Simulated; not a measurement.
Debugging a short molecular-dynamics run of AlBFH3O, SMILES [BH2][Al]([OH])[F] (unnamed code's Python interface).

`md_albfh3o.py`
```python
import dft as az
import numpy as np


def main() -> None:
    geometry_ang = [
        ("B", (-1.1219, 0.8051, 0.1332)),
        ("Al", (0.3882, -0.366, -0.471)),
        ("O", (1.905, -0.4108, 0.5025)),
        ("F", (0.309, -1.3661, -1.9538)),
        ("H", (-2.1646, 0.8734, -0.5299)),
        ("H", (-1.0674, 1.5283, 1.0923)),
        ("H", (1.8131, -1.132, 1.181)),
    ]
    albfh3o = az.Crystal.molecule()
    for symbol, xyz in geometry_ang:
        albfh3o = albfh3o.atom(symbol, xyz)

    base = albfh3o.calculation()
    base = base.basis(gaussian="def2-SVP")
    base = base.functional("BLYP")
    base = base.stress()
    symbols = [site.symbol for site in albfh3o.cartesian_sites]
    start = np.array([site.position_ang for site in albfh3o.cartesian_sites], dtype=float)
    r = base.relax(force_tolerance=0.02, max_steps=30).run().report
    end = np.array(r["positions_ang"])
    minimum = az.Crystal.molecule()
    for symbol, place in zip(symbols, end):
        minimum = minimum.atom(symbol, place.tolist())

    base = minimum.calculation()
    base = base.basis(gaussian="def2-SVP")
    base = base.functional("BLYP")
    base = base.stress()
    base = base.md("nve", timestep=0.25, steps=30, temperature=500, initial_velocities="maxwell_boltzmann", seed=70)
    frames = []
    result = base.session().plan().execute(on_event=lambda e: frames.append(e["data"]) if e["event"] == "md_step" else None)
    print("t (fs)   E_pot (eV)      E_kin (eV)   T (K)   d(0-1) (A)")
    for f in frames[::3]:
        xyz = np.array(f["positions_ang"])
        print(f"{f['time_fs']:6.2f} {f['lagrangian_ev']:14.5f} {f['e_kin_ev']:10.5f} {f['temperature_k']:8.1f} {np.linalg.norm(xyz[0] - xyz[1]):9.4f}")
    kept = np.array([f["conserved_ev"] for f in frames])
    print(f"conserved energy moves by at most {1000 * np.ptp(kept):.3f} meV")


if __name__ == "__main__":
    main()
```

```console
$ python md_albfh3o.py
Traceback (most recent call last):
  File "md_albfh3o.py", line 47, in <module>
    main()
    ~~~~^^
  File "md_albfh3o.py", line 25, in main
    r = base.relax(force_tolerance=0.02, max_steps=30).run().report
        ~~~~~~~~~~~~~~~~~~~~~~~~~~~~~~~~~~~~~~~~~~~~~~~~~~^^
  ...
dft.RefusalError: invalid value for `basis.gaussian`: such a run doesn't read output.stress; remove what it names
$ echo $?
1
```
(Library frames cut from the traceback.)

Find the fault and give the corrected script.

The fault: a molecule has no stress. The cap on steps that the faulty run carried goes too. The change:

```diff
--- before
+++ after
@@ -21,6 +21,5 @@
     base = base.functional("BLYP")
-    base = base.stress()
     symbols = [site.symbol for site in albfh3o.cartesian_sites]
     start = np.array([site.position_ang for site in albfh3o.cartesian_sites], dtype=float)
-    r = base.relax(force_tolerance=0.02, max_steps=30).run().report
+    r = base.relax(force_tolerance=0.02).run().report
     end = np.array(r["positions_ang"])
@@ -33,3 +32,2 @@
     base = base.functional("BLYP")
-    base = base.stress()
     base = base.md("nve", timestep=0.25, steps=30, temperature=500, initial_velocities="maxwell_boltzmann", seed=70)
```

After the fix:

```console
$ python md_albfh3o.py
t (fs)   E_pot (eV)      E_kin (eV)   T (K)   d(0-1) (A)
  0.00   -12080.76710    0.32315    500.0    2.1184
  0.75   -12080.74303    0.29920    462.9    2.1227
  1.50   -12080.68821    0.24466    378.6    2.1271
  2.25   -12080.63936    0.19597    303.2    2.1319
  3.00   -12080.61704    0.17356    268.5    2.1370
  3.75   -12080.61065    0.16704    258.5    2.1426
  4.50   -12080.60350    0.15989    247.4    2.1484
  5.25   -12080.59470    0.15117    233.9    2.1546
  6.00   -12080.59341    0.14991    231.9    2.1609
  6.75   -12080.60328    0.15970    247.1    2.1673
  7.50   -12080.61475    0.17103    264.6    2.1735
conserved energy moves by at most 0.557 meV
```

Total energies depend on the basis set; only differences at equal settings carry meaning. The trajectory is only some femtoseconds long, so its temperature is not equilibrated; where the script doesn't relax first, it starts from a rough generated geometry. The temperature counts the internal degrees of freedom alone. Wall time of the script: 94 s on 1 thread of Arm Neoverse V1, with other jobs on the host, peak memory 0.23 GiB.
